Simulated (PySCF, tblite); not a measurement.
# C6H6BCl2 radical: geometry, infrared bands and EPR parameters

What infrared bands and EPR parameters should C6H6BCl2 radical (`ClB(Cl)[C@@]12[CH][C@@H]1CC=C2`) show?

Computed with tblite 0.8.0 and PySCF 2.14.0, with density-fitted response routines of our own, on a single molecule in the gas phase. Atoms count from 0, in the outputs and in this text.

## 1. The starting structure

15 atoms, charge 0, multiplicity 2; geometry from: force field or distance geometry start.

Bonds of the start (Å): Cl0–B1 1.85, B1–Cl2 1.84, B1–C3 1.57, C3–C4 1.50, C4–C5 1.53, C5–C6 1.50, C6–C7 1.49, C7–C8 1.32, C5–C3 1.49, C8–C3 1.47, C4–H9 1.12, C5–H10 1.09, C6–H11 1.12, C6–H12 1.10, C7–H13 1.09, C8–H14 1.10.

## 2. Geometry optimisation with GFN2-xTB

Job settings and geometry (Å):

```
{"job": {"kind": "relax", "xc": "GFN2-xTB", "basis": "xTB"}, "charge": 0, "multiplicity": 2}
Cl     3.337800     1.180100     0.602400
B      2.128500    -0.184100     0.269700
Cl     2.767900    -1.913300     0.213300
C      0.617800     0.222000     0.142800
C      0.356500     1.096800    -1.042200
C     -0.257600    -0.300800    -0.944200
C     -1.677400    -0.235100    -0.476900
C     -1.518300    -0.026700     0.991100
C     -0.259500     0.212700     1.322000
H      1.118000     1.120200    -1.865000
H      0.078100    -1.058700    -1.654800
H     -2.140900     0.695300    -0.901900
H     -2.268600    -1.128700    -0.730200
H     -2.347500    -0.079300     1.690600
H      0.060800     0.407600     2.361300
```

The run is started by

```bash
$ OMP_NUM_THREADS=1 python probes_run.py task.json out
```

This one command runs all jobs of the session in turn.

The log of the run:

```text
step      E/eV     max force
  0    -711.17462    2.628
  1    -711.53285    1.555
  2    -711.73959    1.290
  3    -711.79185    0.713
  4    -711.82944    0.490
  5    -711.86544    0.449
  6    -711.88781    0.402
  7    -711.90307    0.300
  8    -711.91426    0.258
  9    -711.92240    0.249
 10    -711.92902    0.233
 11    -711.93473    0.182
 12    -711.94061    0.214
 13    -711.94687    0.233
 14    -711.95341    0.198
 15    -711.96034    0.216
 16    -711.96887    0.242
 17    -711.98030    0.322
 18    -711.99471    0.344
 19    -712.00972    0.346
 20    -712.02155    0.280
 21    -712.02983    0.190
 22    -712.03614    0.162
 23    -712.03984    0.159
 24    -712.04213    0.136
 25    -712.04456    0.120
 26    -712.04755    0.159
 27    -712.05100    0.191
 28    -712.05491    0.171
 29    -712.05947    0.191
 30    -712.06457    0.257
 31    -712.07140    0.305
 32    -712.07862    0.241
 33    -712.08495    0.214
 34    -712.08968    0.193
 35    -712.09703    0.267
 36    -712.10469    0.313
 37    -712.11408    0.297
 38    -712.12150    0.293
 39    -712.12900    0.261
 40    -712.13417    0.208
 41    -712.13902    0.145
 42    -712.14192    0.167
 43    -712.14562    0.197
 44    -712.15036    0.248
 45    -712.15838    0.279
 46    -712.16578    0.203
 47    -712.17287    0.285
 48    -712.17784    0.228
 49    -712.18386    0.214
 50    -712.19298    0.212
 51    -712.20081    0.217
 52    -712.20879    0.202
 53    -712.21460    0.184
 54    -712.21978    0.259
 55    -712.22588    0.308
 56    -712.23305    0.266
 57    -712.24268    0.175
 58    -712.24497    0.156
 59    -712.24710    0.143
 60    -712.24958    0.125
 61    -712.25112    0.103
 62    -712.25377    0.085
 63    -712.25565    0.091
 64    -712.25688    0.074
 65    -712.25758    0.075
 66    -712.25824    0.057
 67    -712.25888    0.057
 68    -712.25937    0.055
 69    -712.25956    0.038
 70    -712.25971    0.023
 71    -712.25980    0.023
 72    -712.25989    0.022
 73    -712.25997    0.021
 74    -712.26005    0.020
 75    -712.26014    0.023
 76    -712.26021    0.020
 77    -712.26026    0.016
 78    -712.26031    0.013
 79    -712.26035    0.013
 80    -712.26038    0.011
 81    -712.26040    0.013
 82    -712.26042    0.012
 83    -712.26043    0.008
```

The steps of the relaxation: (not every step is listed)

```csv
step,energy from step 0 (eV),largest force (eV/Å)
0,0.0000,2.6280
1,-0.3582,1.5551
2,-0.5650,1.2903
3,-0.6172,0.7133
4,-0.6548,0.4902
5,-0.6908,0.4491
6,-0.7132,0.4025
7,-0.7284,0.2998
8,-0.7396,0.2578
15,-0.7857,0.2162
22,-0.8615,0.1616
29,-0.8849,0.1907
36,-0.9301,0.3126
43,-0.9710,0.1972
50,-1.0184,0.2118
57,-1.0681,0.1748
64,-1.0823,0.0744
71,-1.0852,0.0229
78,-1.0857,0.0133
79,-1.0857,0.0135
80,-1.0858,0.0114
81,-1.0858,0.0130
82,-1.0858,0.0122
83,-1.0858,0.0082
```

Close pairs (by a distance rule), those that changed most:

```csv
bond,before (Å),after (Å),change (Å)
Cl0–B1,1.853,1.724,-0.129
B1–Cl2,1.844,1.733,-0.112
C4–C5,1.530,1.438,-0.092
C3–C5,1.490,1.579,+0.089
C4–H9,1.121,1.070,-0.052
C6–H11,1.123,1.092,-0.031
C8–H14,1.105,1.075,-0.030
C5–C6,1.496,1.522,+0.026
```

The final coordinates are the input of the step that follows.

## 3. Harmonic vibrations with GFN2-xTB

Job settings and geometry (Å):

```
{"job": {"kind": "ir", "xc": "GFN2-xTB", "basis": "xTB"}, "charge": 0, "multiplicity": 2}
Cl     2.899577    -0.194993     1.869488
B      2.147026    -0.271706     0.320611
Cl     3.061649    -0.895538    -1.012053
C      0.698363     0.222214     0.096666
C      0.355021     0.935526    -1.162328
C     -0.285394    -0.341984    -1.001985
C     -1.662303    -0.406168    -0.356904
C     -1.473053     0.230925     0.986558
C     -0.212128     0.543811     1.237102
H      1.012038     1.293312    -1.926772
H     -0.013416    -1.172050    -1.647294
H     -2.402375     0.129937    -0.954852
H     -1.999653    -1.440358    -0.254921
H     -2.308008     0.396861     1.645039
H      0.178241     0.978201     2.139735
```

The log of the run:

```text
mode    cm-1     km/mol
  1      40.4      0.19
  2     103.5      1.12
  3     110.7      1.20
  4     200.8      2.30
  5     239.4      1.22
  6     309.3      1.68
  7     350.4     12.09
  8     380.4      1.39
  9     408.9      2.88
 10     507.9     17.98
 11     636.2     32.77
 12     678.6      9.97
 13     716.5     17.14
 14     752.3     87.02
 15     775.4     22.54
 16     790.5     18.27
 17     845.6      3.74
 18     859.6      4.33
 19     926.0    100.93
 20     948.2     40.85
 21     984.3      3.63
 22     998.9      1.85
 23    1034.5      7.51
 24    1068.2     39.37
 25    1113.2      2.30
 26    1136.4     45.55
 27    1175.0     94.37
 28    1196.4     27.54
 29    1270.4     22.61
 30    1284.1     13.86
 31    1406.3      7.80
 32    1452.2      2.84
 33    1680.6      4.08
 34    2953.7     19.15
 35    2976.3     27.52
 36    2985.0     27.85
 37    3114.4     20.88
 38    3135.7     22.71
 39    3146.8     18.03
```

Which atoms move in the most intense modes:

```csv
cm⁻¹,km/mol,atoms
636,32.8,"C5 20 %, C3 19 %, H9 12 %, C6 11 %"
752,87.0,B1 76 %
926,100.9,"H10 21 %, B1 19 %, H9 13 %, C6 11 %"
948,40.9,"C6 23 %, H12 14 %, C8 14 %, B1 11 %"
1068,39.4,"H14 25 %, H13 23 %, C3 18 %, C5 11 %"
1136,45.5,"H12 22 %, C3 17 %, H13 13 %, H14 12 %"
1175,94.4,"C3 46 %, B1 14 %"
2985,27.9,H10 85 %
```

## 4. g tensor and hyperfine couplings: B3LYP/pcH-1

Same as in step 3 but for these lines:

```diff
@@ -1,2 +1,2 @@
-{"job": {"kind": "ir", "xc": "GFN2-xTB", "basis": "xTB"}, "charge": 0, "multiplicity": 2}
+{"job": {"kind": "epr", "basis": "pcH-1"}, "charge": 0, "multiplicity": 2}
 Cl     2.899577    -0.194993     1.869488
```

With the program's defaults for keys left out, this is: UKS B3LYP, pcH-1 on B C Cl H, non-relativistic, mean-field spin-orbit, GIAO.

The log of the run:

```text
UKS, coarse grid
  cycle   1  E = -1177.43989745  |g| = 3.26e-01
  cycle   2  E = -1177.42570775  |g| = 3.55e-01
  cycle   3  E = -1177.48757634  |g| = 7.00e-02
  cycle   4  E = -1177.48950099  |g| = 3.57e-02
  cycle   5  E = -1177.49010892  |g| = 1.21e-02
  cycle   6  E = -1177.49018099  |g| = 5.23e-03
  cycle   7  E = -1177.49019652  |g| = 1.87e-03
  cycle   8  E = -1177.49019674  |g| = 7.86e-04
UKS, final grid
  cycle   1  E = -1177.49021777  |g| = 1.06e-03
  cycle   2  E = -1177.49021692  |g| = 1.71e-03
  cycle   3  E = -1177.49021836  |g| = 2.01e-04
  cycle   4  E = -1177.49021839  |g| = 7.53e-05
  cycle   5  E = -1177.49021840  |g| = 4.77e-05
  cycle   6  E = -1177.49021840  |g| = 1.62e-05
E = -1177.49021840 Eh   <S^2> = 0.7534 (exact 0.7500)
g shifts (ppm)      1          2          3
  rmc          -152       -152       -152
  gc              2         41          9
  oz_so         433        649       1697
  total         283        537       1555
hyperfine (MHz)  atom isotope    a_iso     a_fc   dipolar eigenvalues
    0  35Cl       0.24       0.21     -1.05     -0.87      1.91
    1   11B      17.64      17.62     -2.76     -0.88      3.64
    2  35Cl       0.75       0.71     -2.76     -2.40      5.16
    3   13C     -16.03     -16.02     -4.61     -0.41      5.02
    4   13C     309.81     309.90    -73.22    -68.92    142.14
    5   13C     -14.75     -14.75     -4.45     -1.60      6.05
    6   13C      29.22      29.22     -4.07     -2.78      6.86
    7   13C      -3.13      -3.13     -1.75     -0.07      1.83
    8   13C      30.24      30.24     -5.08     -3.63      8.71
    9    1H      -0.79      -0.80    -32.10     -4.43     36.53
   10    1H      52.10      52.10     -5.29     -1.65      6.94
   11    1H      -2.62      -2.62     -3.85     -2.14      5.98
   12    1H      -4.06      -4.06     -2.73     -2.00      4.73
   13    1H       7.72       7.72     -1.63     -1.06      2.69
   14    1H       3.33       3.33     -3.15     -1.96      5.12
```

It took 2 min on 1 thread of Arm Neoverse V2, shared host; peak memory 1.1 GiB.

Principal g values 2.00260, 2.00286, 2.00387; g(iso) = 2.00311, against 2.00232 for a free electron.

Hyperfine couplings; where a row names several nuclei, a(iso) is their mean (it holds for fast rotation or exchange) and the dipolar term the largest among them:

```csv
nuclei,isotope,a(iso) (MHz),"a(iso) (G, at g = 2.0023)",largest dipolar term (MHz)
C4,13C,309.8,110.5,142.1
H10,1H,52.1,18.6,6.9
C8,13C,30.2,10.8,8.7
C6,13C,29.2,10.4,6.9
B1,11B,17.6,6.3,3.6
C3,13C,-16.0,-5.7,5.0
C5,13C,-14.7,-5.3,6.0
H13,1H,7.7,2.8,2.7
H12,1H,-4.1,-1.4,4.7
H14,1H,3.3,1.2,5.1
C7,13C,-3.1,-1.1,1.8
H11,1H,-2.6,-0.9,6.0
H9,1H,-0.8,-0.3,36.5
"Cl0, Cl2",35Cl,0.5,0.2,5.2
```

Mulliken spin populations:

Cl0 0.00; B1 0.04; Cl2 0.01; C3 -0.01; C4 0.94; C5 -0.04; C6 0.03; C7 -0.01; C8 0.03; H9 -0.01; H10 0.02; H11 0.00; H12 0.00; H13 0.00; H14 0.00

In first order the couplings over 0.8 MHz of 1H, 11B give 128 distinct lines over 43.8 G, if the averaged nuclei exchange fast; the same motion can average rows kept apart here too.

Orbitals, density, ELF and potential are computed afterwards from the orbital file.

ELF in a plane through or near 6 of the atoms.

Ten even steps from ' ' (0.00) to '@' (1.00):
```
                                                        
                                                        
                                                        
                                                        
          ....::..        ....                          
      ..--++**##++      ..==++--..    ::::..            
    ..--**##%%%%##::    --**##++--..==%%%%++..          
    ::**%%%%%%%%##..    --====::##++%%@@@@@@--          
    --**%%%%%%##**....::++==::==%%++%%@@@@%%::          
    ..==++****##++==%%==--##++--++==++**==::            
          ..::==  --@@--==**==  ==@@%%==                
        ....==**==--##**##%%******##--**++..            
      --**####%%##==..::**==::++%%..**@@@@%%::          
    ::++%%%%%%**%%**..  **%%##++++==@@@@@@@@++          
    ..==##%%%%%%%%##..  %%@@@@**....##@@@@@@--          
      ..==++##%%%%##..  **@@@@++      ==++..            
        ..::==++++--    ::##**..                        
                ..                                      
                                                        
                                                        
```
The map spans 11.4 Å across and 9.8 Å up, centred on the molecule. Atoms in the plane (x, y in Å): C3 (-0.7, -0.2), C5 (0.2, 1.1), C7 (1.5, -1.0), C8 (0.3, -1.3), H11 (2.4, 1.0), H13 (2.4, -1.6).

On the surface of density 0.002 e/bohr³ the electrostatic potential runs from -0.55 V near C8 to 1.00 V near B1.

The spin density lies nearest to C4 69 %; H9 8 %.

## 5. Results

```
                                                                  quantity                 value
                                 strongest single infrared mode (GFN2-xTB)  926 cm⁻¹, 101 km/mol
                                              zero-point energy (GFN2-xTB)         63.9 kcal/mol
                                                            g(iso) (B3LYP)               2.00311
                                                                      ⟨S²⟩    0.753 (exact 0.75)
                                        largest a(iso) (averaged by class)  13C on C4, 309.8 MHz
potential on the surface of density 0.002 e/bohr³, 1st and 99th percentile    -0.55 V and 1.00 V
```

In words: The optimisation took 83 steps and gained 1.086 eV; among the close pairs (by a distance rule), Cl0–B1 changed most, from 1.853 to 1.724 Å. All 39 modes are real, so the xTB geometry is a minimum. The strongest single mode, at 926 cm⁻¹, is spread over many atoms; the largest shares are those of H10, B1. Unscaled tight-binding wavenumbers are off by several per cent, some by more. Its intensities can rank the bands wrongly. Most of the unpaired spin sits on C4 (0.94 e). The isotropic g lies 0.8 ppt above the free-electron value. The conformer search found further structures of the same energy, which may be mirror or relabelled copies of this one.
